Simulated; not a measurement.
# GaP (ordered beta-tin type): the structure under pressure, part 2 of 3

Aim: for GaP (ordered beta-tin type), follow the structure under pressure.

DFT LDA, scalar-relativistic, plane waves, PAW.

## Step 3: Cell and atoms relaxed at 42.7 GPa

It takes the final geometry of step 2.

Input file input.yaml:

```yaml
crystal:
  lattice:
    - [-2.267602911, 2.267602911, 1.2433286099]
    - [2.267602911, -2.267602911, 1.2433286099]
    - [2.267602911, 2.267602911, -1.2433286099]
  atoms:
    - { symbol: Ga, position: [0.0, 0.0, 0.0] }
    - { symbol: P, position: [0.75, 0.25, 0.5] }
scf:
  occupations: { method: gaussian, width: 0.1 }
output:
  forces: true
  stress: true
  eigenvalues: true
hamiltonian:
  xc: lda
basis:
  ecutwfc: 500
kpoints:
  mp_grid: { grid: [16, 16, 16] }
relax:
  f_tol: 0.005
  max_steps: 60
  cell: { stress_tol: 0.05, p_target: 42.7 }
```

The run is started by

```
dft run input.yaml --threads 4 --pin off --max-ram 10240MiB --backend cpu --events-out ev --progress --plain --runs-dir out
```

The log of the run:

```text
Warning: RAYON_NUM_THREADS=4 ignored (pool sized by the plan → 4); use --threads N
Engine: dft, x86_64-unknown-linux-gnu
Pseudopotentials: kind: paw
Pseudopotential: Ga, paw, valence charge 13, recommended cutoff 420 eV (normal), Ga.paw
Pseudopotential: P, paw, valence charge 5, recommended cutoff 420 eV (normal), P.paw
Functional definition: SPW92
  exchange = slater_x
  correlation = pw_c
Crystal: 2 atoms, lattice volume = 25.573 Å³
Basis set: ecut = 500 eV, 673 PW (Γ)
Bands: 13, of which v1, the nominal top of the filled ones, is band 9 counted from 1 (8 counted from 0)
Symmetry: 8 space group operations
Space group: I-4m2 (ITA 119), of the structure as read, at distance tolerance 2.9e-5 Å
k-points: 349 of 4096 (time reversal used)
Non-local potential: Ga, projectors of the file, l = 0: 2, l = 1: 2, l = 2: 3, l = 3: 1
Non-local potential: P, projectors of the file, l = 0: 2, l = 1: 2, l = 2: 2
PAW form: soft (Blöchl's): semilocal exchange-correlation on the pseudo side does not see the compensation charge
PAW frozen core: Ga, regenerated for the run's functional, and the local potential with it (the file was generated under x = pbe(κ = 0.804, μ = 0.2195149727645171), c = pbe(β = 0.06672455060314922))
PAW frozen core: P, regenerated for the run's functional, and the local potential with it (the file was generated under x = pbe(κ = 0.804, μ = 0.2195149727645171), c = pbe(β = 0.06672455060314922))
PAW one-centre angular grid: Ga, 590 points (default); XC on 64 Gauss nodes
PAW one-centre angular grid: P, 110 points (default); XC on 64 Gauss nodes
Initial density: superposition of atomic densities (neutral atoms: chi_scale 0, normalization atom), corrected by the library's trained network
Initial wavefunctions: pseudopotential atomic-orbital guess
Functional: x = slater, c = lda
SCF iter   1: F=—  HF=-4432.517973 eV  |F-HF|=—  |Δ(HF+E_count)|=         —  Δρ=7.64e-3  dr2=8.98e-3  ethr=1.77e-3  ⟨swp⟩=5.5  Hψ=27163  notcnv=0
preconditioner: auto → none  [metal: Δε(μ)=0.056 eV  Ē_g=16.945 eV  σ=0.100 eV  W_gap=0.29  n_scr=4 (ndim 8)  ℏωp=31.2 eV  f_vac=0.000  D(μ)=0.32/eV (n_scr^D=0)  sad-step TF]
SCF iter   2: F=—  HF=-4432.515224 eV  |F-HF|=—  |Δ(HF+E_count)|=   2.75e-3  Δρ=3.97e-3  dr2=3.48e-3  ethr=4.99e-5  ⟨swp⟩=2.5  Hψ=9647  notcnv=0
SCF iter   3: F=—  HF=-4432.514599 eV  |F-HF|=—  |Δ(HF+E_count)|=   6.25e-4  Δρ=1.91e-3  dr2=8.88e-4  ethr=1.93e-5  ⟨swp⟩=2.1  Hψ=7288  notcnv=0
SCF iter   4: F=—  HF=-4432.514091 eV  |F-HF|=—  |Δ(HF+E_count)|=   5.08e-4  Δρ=2.80e-4  dr2=1.52e-5  ethr=4.93e-6  ⟨swp⟩=2.0  Hψ=7611  notcnv=0
SCF iter   5: F=—  HF=-4432.514086 eV  |F-HF|=—  |Δ(HF+E_count)|=   4.61e-6  Δρ=4.93e-5  dr2=2.49e-7  ethr=8.42e-8  ⟨swp⟩=2.4  Hψ=7665  notcnv=0
SCF iter   6: F=-4432.514086 eV  HF=-4432.514086 eV  |F-HF|=1.72e-8  |Δ(HF+E_count)|=   1.16e-7  Δρ=1.27e-5  dr2=1.44e-8  ethr=5.56e-10  ⟨swp⟩=5.6  Hψ=21664  notcnv=0
SCF 1 converged in 6 iterations: F = -4432.514086 eV  dr2 = 1.44e-8
relax step   1: F+E_penalty+E_count = -4432.51408645 eV  Δ(F+E_penalty+E_count) = +0.000e0 eV  max|allowed force component| = 5.551e-17 eV/Å  Δτ_max = 0.0000 Å  P = +30.695 GPa  Ω = 25.573 Å³  (6 SCF iters, dr2 threshold 1.00e-7 eV, accepted)
Crystal: 2 atoms, lattice volume = 24.383 Å³
Basis set: ecut = 500 eV, 617 PW (Γ)
Initial density: handed on by an earlier stage of this run
Initial wavefunctions: those handed on with the density
iter 1 solved again at ethr=1.13e-5 eV; its pass at ethr=3.10e-3 eV (dr2=2.03e-3 eV) is discarded
SCF iter   1: F=—  HF=-4432.244774 eV  |F-HF|=—  |Δ(HF+E_count)|=         —  Δρ=3.21e-3  dr2=2.06e-3  ethr=1.13e-5  ⟨swp⟩=1.0  Hψ=31410  notcnv=0
preconditioner: auto → none  [metal: Δε(μ)=0.051 eV  Ē_g=17.225 eV  σ=0.100 eV  W_gap=0.28  n_scr=4 (ndim 8)  ℏωp=31.9 eV  f_vac=0.000  D(μ)=0.34/eV (n_scr^D=0)]
SCF iter   2: F=—  HF=-4432.243965 eV  |F-HF|=—  |Δ(HF+E_count)|=   8.09e-4  Δρ=1.07e-3  dr2=1.85e-4  ethr=1.13e-5  ⟨swp⟩=2.9  Hψ=7495  notcnv=0
SCF iter   3: F=—  HF=-4432.243855 eV  |F-HF|=—  |Δ(HF+E_count)|=   1.10e-4  Δρ=6.03e-4  dr2=5.22e-5  ethr=1.03e-6  ⟨swp⟩=2.0  Hψ=7636  notcnv=0
SCF iter   4: F=—  HF=-4432.243834 eV  |F-HF|=—  |Δ(HF+E_count)|=   2.16e-5  Δρ=1.38e-4  dr2=1.91e-6  ethr=2.90e-7  ⟨swp⟩=2.0  Hψ=7380  notcnv=0
SCF iter   5: F=—  HF=-4432.243833 eV  |F-HF|=—  |Δ(HF+E_count)|=   1.53e-7  Δρ=3.43e-5  dr2=1.09e-7  ethr=1.11e-9  ⟨swp⟩=5.4  Hψ=22152  notcnv=0
SCF iter   6: F=-4432.243834 eV  HF=-4432.243833 eV  |F-HF|=8.81e-10  |Δ(HF+E_count)|=   4.97e-8  Δρ=5.98e-6  dr2=3.30e-9  ethr=6.07e-10  ⟨swp⟩=4.9  Hψ=20015  notcnv=0
SCF 2 converged in 6 iterations: F = -4432.243834 eV  dr2 = 3.30e-9
relax step   2: F+E_penalty+E_count = -4432.24383350 eV  Δ(F+E_penalty+E_count) = +2.703e-1 eV  max|allowed force component| = 1.249e-16 eV/Å  Δτ_max = 0.0000 Å  P = +42.559 GPa  Ω = 24.383 Å³  energy of the carried Pulay correction = +1.302e-4 eV  (6 SCF iters, dr2 threshold 2.00e-7 eV, accepted)
Crystal: 2 atoms, lattice volume = 24.369 Å³
iter 1 solved again at ethr=1.46e-9 eV; its pass at ethr=3.10e-3 eV (dr2=2.63e-7 eV) is discarded
SCF iter   1: F=—  HF=-4432.240112 eV  |F-HF|=—  |Δ(HF+E_count)|=         —  Δρ=4.14e-5  dr2=2.94e-7  ethr=1.46e-9  ⟨swp⟩=2.0  Hψ=29993  notcnv=0
preconditioner: auto → none  [metal: Δε(μ)=0.034 eV  Ē_g=17.273 eV  σ=0.100 eV  W_gap=0.19  n_scr=4 (ndim 8)  ℏωp=31.9 eV  f_vac=0.000  D(μ)=0.33/eV (n_scr^D=0)]
SCF iter   2: F=-4432.240112 eV  HF=-4432.240112 eV  |F-HF|=3.02e-8  |Δ(HF+E_count)|=   1.10e-7  Δρ=1.51e-5  dr2=3.68e-8  ethr=6.36e-10  ⟨swp⟩=2.7  Hψ=17567  notcnv=0
SCF 3 converged in 2 iterations: F = -4432.240112 eV  dr2 = 3.68e-8
relax step   3: F+E_penalty+E_count = -4432.24011230 eV  Δ(F+E_penalty+E_count) = +3.721e-3 eV  max|allowed force component| = 8.674e-19 eV/Å  Δτ_max = 0.0000 Å  P = +42.712 GPa  Ω = 24.369 Å³  energy of the carried Pulay correction = +1.318e-4 eV  (2 SCF iters, dr2 threshold 1.14e-7 eV, accepted)
Initial wavefunctions: pseudopotential atomic-orbital guess (no wavefunctions were taken with the density)
iter 1 solved again at ethr=2.14e-7 eV; its pass at ethr=3.10e-3 eV (dr2=3.86e-5 eV) is discarded
SCF iter   1: F=—  HF=-4432.239989 eV  |F-HF|=—  |Δ(HF+E_count)|=         —  Δρ=3.23e-5  dr2=6.58e-8  ethr=2.14e-7  ⟨swp⟩=2.9  Hψ=38659  notcnv=0
SCF iter   2: F=—  HF=-4432.239988 eV  |F-HF|=—  |Δ(HF+E_count)|=   1.11e-6  Δρ=1.88e-5  dr2=2.62e-8  ethr=3.66e-10  ⟨swp⟩=2.0  Hψ=7460  notcnv=0
SCF iter   3: F=—  HF=-4432.239988 eV  |F-HF|=—  |Δ(HF+E_count)|=   3.02e-9  Δρ=5.14e-6  dr2=3.76e-9  ethr=1.45e-10  ⟨swp⟩=2.0  Hψ=7591  notcnv=0
SCF iter   4: F=—  HF=-4432.239988 eV  |F-HF|=—  |Δ(HF+E_count)|=   2.60e-9  Δρ=1.22e-6  dr2=6.37e-11  ethr=2.09e-11  ⟨swp⟩=2.0  Hψ=7665  notcnv=0
SCF iter   5: F=-4432.239988 eV  HF=-4432.239988 eV  |F-HF|=9.09e-13  |Δ(HF+E_count)|=  8.73e-11  Δρ=2.75e-7  dr2=7.14e-12  ethr=1.00e-12  ⟨swp⟩=5.3  Hψ=19086  notcnv=0
SCF 4 converged in 5 iterations: F = -4432.239988 eV  dr2 = 7.14e-12
relax step   4: F+E_penalty+E_count = -4432.23998788 eV  Δ(F+E_penalty+E_count) = +1.244e-4 eV  max|allowed force component| = 6.939e-18 eV/Å  Δτ_max = 0.0000 Å  P = +42.711 GPa  Ω = 24.369 Å³  stress off target by 3.29e-2 GPa  SCF on the basis re-selected at this cell (its energy is not comparable with the rows above)  (5 SCF iters)
basis re-selected at this cell: Δ(F+E_penalty+E_count) = +1.244e-4 eV, ΔP = -0.001 GPa vs the last step (what re-selecting the basis moved, of the pressure what is left beyond the Pulay correction that the steps carried, after the strain that the cell walked since its last selection, with what the two solves' SCF thresholds leave and, on support functions, any second-order correction that the steps lacked; it is no measure of the basis error at this ecutwfc). The dense FFT grid was sized anew with the basis: this SCF ran on 25×25×25 points, the steps before it on 27×27×27, so part of this shift can come from that change (see relax.cell in the input reference). This SCF's stress stands 3.29e-2 GPa from its target on what of the cell is left free (relax.cell.stress_tol is 5.00e-2 GPa) and its largest allowed force component is 6.94e-18 eV/Å (relax.f_tol is 5.00e-3 eV/Å): within both
SCF converged after 5 iterations
Free energy (F): -4432.239988 eV
Harris-Foulkes:  -4432.239988 eV  (|F-HF|=9.09e-13)
Internal energy: -4432.238313 eV  (E = F + TS)
E sigma→0 (E₀):  -4432.239150 eV
Entropy (-TS):   -0.001675 eV (-0.837 meV/atom)
Fermi energy:    15.224849 eV
--- Per-component energies (eV) ---
  E_band       = 61.891152
  E_kinetic    = 198.469532
  E_local      = -1753.351230  (includes V_loc(G=0)·N_el)
  E_nonlocal   = 461.592532
  E_hartree    = 850.248349
  E_xc         = -136.482933
  E_vxc        = -127.745069  (∫ρ·V_xc dr)
  E_paw        = -2450.423625  (= ΣΔE_a)
  E_vpaw       = -417.571207  (= ΣTr[D̂ρ^β])
  E_aug_tail   = -0.000034  (compensation charges beyond the density's cutoff)
  E_ewald      = -1604.136737
  E_core_change = 1.845831  (= ΣΔE_core)
  E_smearing   = -0.001675  (= −TS)
  E_closure    = -0.000000  (closes the sum)
  Σ components = -4432.239988   (vs F -4432.239988, Δ=0.00e0)
--- Forces (eV/Å), atoms counted from 1 ---
  atom   1  Ga    -0.00000000     0.00000000     0.00000000
  atom   2  P     -0.00000000     0.00000000     0.00000000
  max |Σ_I F_I| component: 1.39e-17 eV/Å
--- Stress (GPa, compression-positive) ---
       42.732853       0.000000       0.000000
        0.000000      42.732853       0.000000
        0.000000       0.000000      42.667098
  P = ⅓ Tr σ = 42.7109 GPa (427.109 kbar)
--- Band table (eV; the first three rows and the last of 349) ---
  k-point 0: bands = ["-1.8226", "-0.9267", "-0.5757", "-0.4895", "-0.2312", "-0.2312", "11.4236", "11.4236", "13.1296", "17.4673", "22.5944", "26.0443", "26.0443"]
  k-point 1: bands = ["-1.7686", "-0.9269", "-0.5722", "-0.4945", "-0.2311", "-0.2297", "10.6534", "11.4857", "13.7363", "17.7520", "22.5303", "24.5713", "25.5477"]
  k-point 2: bands = ["-1.6085", "-0.9269", "-0.5618", "-0.5085", "-0.2307", "-0.2253", "9.3615", "11.6706", "14.5360", "18.5972", "22.3002", "23.2031", "24.6816"]
  k-point 348: bands = ["-1.2137", "-0.9868", "-0.3088", "-0.1982", "-0.1982", "3.9788", "6.5199", "6.5199", "7.4283", "20.8546", "22.3411", "29.9146", "29.9146"]
--- Relaxed structure (3 steps of the walk, 3 accepted, 1 SCFs on fresh bases) ---
  F+E_penalty+E_count = -4432.23998788 eV   max|allowed force component| = 6.939e-18 eV/Å   (the final SCF, on the basis selected at the relaxed cell)
  cell:  # Å, volume = 24.3688 Å³
    - [-2.2338858626245734, 2.2338858626245734, 1.220819836048822]
    - [2.2338858626245734, -2.2338858626245734, 1.220819836048822]
    - [2.2338858626245734, 2.2338858626245734, -1.220819836048822]
  atoms:
    - { symbol: Ga, position: [1.469387061626882e-34, -5.742992055767972e-35, -2.202934547765005e-34] }
    - { symbol: P, position: [0.75, 0.25, 0.5] }
```

Wall time 31 s (4 threads of Intel Xeon at 2.70GHz, shared host); peak memory 0.56 GiB.

Relaxation path:

| step | energy from step 1 (eV/cell) | largest force component (eV/Å) | pressure (GPa) | volume (Å³) |
| --- | --- | --- | --- | --- |
| 1 | 0.0000 | 0.0000 | 30.70 | 25.57 |
| 2 | 0.2703 | 0.0000 | 42.56 | 24.38 |
| 3 | 0.2740 | 0.0000 | 42.71 | 24.37 |
| 4 | 0.2741 | 0.0000 | 42.71 | 24.37 |

Step 1 is the start. Step 4 repeats the geometry before it on a plane-wave basis chosen anew for that cell, so its energy need not be comparable with the rows above.

Lengths and angles in the start's conventional setting:

«Before» is this run's own start.

|  | before | after | change |
| --- | --- | --- | --- |
| a (Å) | 4.535 | 4.468 | -1.5 % |
| b (Å) | 4.535 | 4.468 | -1.5 % |
| c (Å) | 2.487 | 2.442 | -1.8 % |
| volume (Å³/atom) | 12.79 | 12.18 | -4.7 % |
| shortest distance (Å) | 2.351 | 2.316 | -1.5 % |
| space group (0.01 Å) | I-4m2 | I-4m2 | same |

The run keeps the 8 symmetry operations of the start, so it could not have lowered the symmetry.

[end of part 2 of 3]
